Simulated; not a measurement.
**Ba (Im-3m): scan of the energy under strain in Python**

A script is to give a scan of the energy under strain; the system is Ba (Im-3m).

The COD entry's cell or inner coordinates are ideal or old and differ from later refinements, so a difference from it is no clean test against experiment.

Program: an electronic-structure code through its Python package. Level of theory: DFT PBE, plane waves, PAW. These are calculated values, not measurements.

**1. Starting point**

The structure is cubic, space group Im-3m (No. 229). Conventional cell: a = 5.013 Å, b = 5.013 Å, c = 5.013 Å, α = 90.00°, β = 90.00°, γ = 90.00°. Ba (site symmetry m-3m) has 8 Ba at 4.34 Å as nearest neighbours.

No structure file is read: the coordinates are typed or built in the script.

**2. The code**

The input, ba.py:

```python
"""A biaxial strain scan of Ba."""

import dft as az
import numpy as np

VECTORS = np.array([
    [-2.5065, 2.5065, 2.5065],
    [2.5065, -2.5065, 2.5065],
    [2.5065, 2.5065, -2.5065],
])
SITES = [
    ("Ba", (0.0, 0.0, 0.0)),
]


def make_crystal(cell):
    crystal = az.Crystal(lattice=az.Lattice.of(cell))
    for symbol, position in SITES:
        crystal = crystal.atom(symbol, position)
    return crystal

# clamped ions: the fractional positions stay as typed
values = np.linspace(-0.01, 0.01, 7)
energies = []
for d in values:
    strain = np.diag([d, d, 0])
    cell = VECTORS @ (np.eye(3) + strain)
    base = (
        make_crystal(cell).calculation()
        .functional("pbe")
        .occupations("Methfessel-Paxton")
        .basis(520)
        .kpoints(10, 10, 10)
        .stress()
    )
    report = base.run().report
    energies.append(report["free_energy_ev"] / len(SITES))
    s = report["stress_gpa"]
    print(f"d = {d:+.4f}  stress xx yy zz xy (GPa, compression positive): {s[0][0]:8.3f} {s[1][1]:8.3f} {s[2][2]:8.3f} {s[0][1]:8.3f}")
energies = np.array(energies)

for value, e in zip(values, energies):
    print(f"strain {value:7.3f}   E - Emin = {1000 * (e - energies.min()):9.3f} meV/atom")
curvature = 2 * np.polyfit(values, energies, 3)[1]
volume = abs(np.linalg.det(VECTORS)) / len(SITES)
print(f"d2E/dd2 over the volume: {curvature / volume * 160.21766:.1f} GPa")
```

**3. The input behind the calls**

The engine receives this input (first run):

```yaml
crystal:
  lattice:
    - [-2.481435, 2.481435, 2.5065]
    - [2.481435, -2.481435, 2.5065]
    - [2.481435, 2.481435, -2.5065]
  atoms:
    - { symbol: Ba, position: [0.0, 0.0, 0.0] }
basis:
  ecutwfc: 520.0
kpoints:
  mp_grid:
    grid: [10, 10, 10]
hamiltonian:
  xc: pbe
scf:
  occupations:
    method: methfessel_paxton
output:
  stress: true
```

**4. The run**

Command:

```console
$ python ba.py
```

Output:

```text
d = -0.0100  stress xx yy zz xy (GPa, compression positive):    0.243    0.243    0.195    0.000
d = -0.0067  stress xx yy zz xy (GPa, compression positive):    0.177    0.177    0.144    0.000
d = -0.0033  stress xx yy zz xy (GPa, compression positive):    0.112    0.112    0.095    0.000
d = +0.0000  stress xx yy zz xy (GPa, compression positive):    0.048    0.048    0.048    0.000
d = +0.0033  stress xx yy zz xy (GPa, compression positive):   -0.015   -0.015    0.001    0.000
d = +0.0067  stress xx yy zz xy (GPa, compression positive):   -0.077   -0.077   -0.044    0.000
d = +0.0100  stress xx yy zz xy (GPa, compression positive):   -0.138   -0.138   -0.088    0.000
strain  -0.010   E - Emin =     1.172 meV/atom
strain  -0.007   E - Emin =     0.626 meV/atom
strain  -0.003   E - Emin =     0.250 meV/atom
strain   0.000   E - Emin =     0.042 meV/atom
strain   0.003   E - Emin =     0.000 meV/atom
strain   0.007   E - Emin =     0.122 meV/atom
strain   0.010   E - Emin =     0.405 meV/atom
d2E/dd2 over the volume: 38.0 GPa
```

Run time: 30 s. Hardware: 1 thread of Arm Neoverse V1, shared host; peak memory 0.45 GiB.

**5. Inputs of later runs**

The engine's inputs for some of the other runs:

Run 3, against run 1:

```diff
@@ -3,3 +3,3 @@
-    - [-2.481435, 2.481435, 2.5065]
-    - [2.481435, -2.481435, 2.5065]
-    - [2.481435, 2.481435, -2.5065]
+    - [-2.498145, 2.498145, 2.5065]
+    - [2.498145, -2.498145, 2.5065]
+    - [2.498145, 2.498145, -2.5065]
```

Run 4, against run 1:

```diff
@@ -3,3 +3,3 @@
-    - [-2.481435, 2.481435, 2.5065]
-    - [2.481435, -2.481435, 2.5065]
-    - [2.481435, 2.481435, -2.5065]
+    - [-2.5065, 2.5065, 2.5065]
+    - [2.5065, -2.5065, 2.5065]
+    - [2.5065, 2.5065, -2.5065]
```

Run 5, against run 1:

```diff
@@ -3,3 +3,3 @@
-    - [-2.481435, 2.481435, 2.5065]
-    - [2.481435, -2.481435, 2.5065]
-    - [2.481435, 2.481435, -2.5065]
+    - [-2.5148550000000003, 2.5148550000000003, 2.5065]
+    - [2.5148550000000003, -2.5148550000000003, 2.5065]
+    - [2.5148550000000003, 2.5148550000000003, -2.5065]
```

Lines on the test bed's own set-up are left out of the output.

**6. What each run gave**

The 7 runs, in the order started:

```tsv
run	strain	energy from run 5 (meV/atom)	pressure (GPa)	SCF cycles	CPU time (s)
1	-0.010	1.17	0.23	5	4.7
2	-0.007	0.63	0.17	5	4.5
3	-0.003	0.25	0.11	5	4.4
4	0.000	0.04	0.05	5	2.1
5	0.003	0.00	-0.01	5	4.4
6	0.007	0.12	-0.07	5	4.6
7	0.010	0.41	-0.12	5	4.5
```

Energies are free energies F = E - TS of the smeared occupations. 

**7. What came out**

| quantity | value |
| --- | --- |
| curvature under the strain | 38.0 GPa |
| runs compared | 7 |
| range of energy | 1.17 meV/atom |
| lowest point, strain | 0.003 |

In words: Against the unstrained cell the energy per atom changes by +1.13 meV at one end of the scan and +0.36 meV at the other, and its second derivative over the volume is 38.0 GPa. Notes:
- The curvature belongs to this strain pattern and to the cell's stress; it equals a single elastic constant only for simple patterns.
- In a metal a curvature from energy changes of a few meV or less hangs on mesh and smearing, in size and even in sign.
- Of the deposited cell: the entry's cell lengths or inner coordinates differ somewhat from later room-temperature determinations.
- The ions keep their fractional positions (clamped ions).
